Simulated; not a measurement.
This session for energies of removing a hydrogen of CH5B2FO, SMILES OBCBF with the Python package of the program (0.2.0) holds a mistake.

`ch5b2fo.xyz`
```text
10

O    -2.13160   -0.37880    0.41820
B    -0.89130   -0.70850   -0.16410
C     0.42650   -0.26620    0.54380
B     1.38690    0.67420   -0.40850
F     0.80040    1.94220   -0.83600
H    -2.39660    0.55310   -0.01360
H    -0.81980   -1.34400   -1.15200
H     0.26330    0.30470    1.48280
H     1.05010   -1.15720    0.85520
H     2.39520    0.32930   -0.72270
```

Notebook, run cell by cell (the value of a cell's last expression is shown):

**Cell 1**
```python
import dft as az
```

**Cell 2**
```python
ECUT = 'def2-TZVP'
XC = 'PBE0'
DISPERSION = 'd4'
```

**Cell 3**
```python
def single_point(molecule, charge=0, unpaired=0):
    calc = molecule.calculation().basis(ECUT).functional(XC, dispersion=DISPERSION)
    if charge:
        calc = calc.charge(charge)
    if unpaired:
        calc = calc.spin('collinear', total=unpaired)
    return calc.run(threads=1).report['free_energy_ev']
```

**Cell 4**
```python
def without(molecule, index):
    rest = az.Crystal.molecule()
    for i, site in enumerate(molecule.cartesian_sites):
        if i != index:
            rest = rest.atom(site.symbol, site.position_ang)
    return rest
```

**Cell 5**
```python
ch5b2fo = az.Crystal.molecule_from_extxyz('ch5b2fo.xyz')
```

**Cell 6**
```python
whole = single_point(ch5b2fo, 0)
hydrogen = single_point(az.Crystal.molecule().atom('H', (0, 0, 0)), 0, 1)
print(f'E(molecule) = {whole:.5f} eV, E(H) = {hydrogen:.5f} eV')
for index in [5, 6, 8]:
    radical = single_point(without(ch5b2fo, index), 0, 1)
    print(f'H{index}: homolysis {23.060548 * (radical + hydrogen - whole):.1f} kcal/mol')
    anion = single_point(without(ch5b2fo, index), -1)
    print(f'H{index}: loss of a proton {23.060548 * (anion - whole):.1f} kcal/mol')
```
Output:
```text
Traceback (most recent call last):
  File "<cell 6>", line 1, in <module>
    whole = single_point(ch5b2fo, 0)
  File "<cell 3>", line 2, in single_point
    calc = molecule.calculation().basis(ECUT).functional(XC, dispersion=DISPERSION)
           ~~~~~~~~~~~~~~~~~~~~~~~~~~~~^^^^^^
  ...
dft.errors.InputError: .basis: cutoff (an energy: a number in eV, or e.g. 30 * az.Ry) is a number, got 'def2-TZVP'
```

Find the fault and give the corrected session.

The fault: the basis name must go under gaussian=. The change:

```diff
--- before
+++ after
@@
 # %%
-ECUT = 'def2-TZVP'
+BASIS_SET = 'def2-TZVP'
 XC = 'PBE0'
@@
 def single_point(molecule, charge=0, unpaired=0):
-    calc = molecule.calculation().basis(ECUT).functional(XC, dispersion=DISPERSION)
+    calc = molecule.calculation().basis(gaussian=BASIS_SET).functional(XC, dispersion=DISPERSION)
     if charge:
```

The cells in order, each with its output:

(earlier cells as before)

```python
BASIS_SET = 'def2-TZVP'
XC = 'PBE0'
DISPERSION = 'd4'
```

```python
def single_point(molecule, charge=0, unpaired=0):
    calc = molecule.calculation().basis(gaussian=BASIS_SET).functional(XC, dispersion=DISPERSION)
    if charge:
        calc = calc.charge(charge)
    if unpaired:
        calc = calc.spin('collinear', total=unpaired)
    return calc.run(threads=1).report['free_energy_ev']
```

```python
def without(molecule, index):
    rest = az.Crystal.molecule()
    for i, site in enumerate(molecule.cartesian_sites):
        if i != index:
            rest = rest.atom(site.symbol, site.position_ang)
    return rest
```

```python
ch5b2fo = az.Crystal.molecule_from_extxyz('ch5b2fo.xyz')
```

```python
whole = single_point(ch5b2fo, 0)
hydrogen = single_point(az.Crystal.molecule().atom('H', (0, 0, 0)), 0, 1)
print(f'E(molecule) = {whole:.5f} eV, E(H) = {hydrogen:.5f} eV')
for index in [5, 6, 8]:
    radical = single_point(without(ch5b2fo, index), 0, 1)
    print(f'H{index}: homolysis {23.060548 * (radical + hydrogen - whole):.1f} kcal/mol')
    anion = single_point(without(ch5b2fo, index), -1)
    print(f'H{index}: loss of a proton {23.060548 * (anion - whole):.1f} kcal/mol')
```

    E(molecule) = -7231.39021 eV, E(H) = -13.63389 eV
    H5: homolysis 91.1 kcal/mol
    H5: loss of a proton 355.7 kcal/mol
    H6: homolysis 102.9 kcal/mol
    H6: loss of a proton 422.4 kcal/mol
    H8: homolysis 107.6 kcal/mol
    H8: loss of a proton 385.2 kcal/mol

Reading the output:
- Total energies depend on the basis set; only differences at equal settings carry meaning.
- The geometry is a force-field or estimated start, not a minimum of this method, and the basis set is short of its limit. All parts are taken at fixed geometry, without zero-point energy.
- Anions want diffuse functions, which this basis lacks.
- Wall time of the script: 60 s on 1 thread of Arm Neoverse V2, on a shared host, peak memory 0.44 GiB.
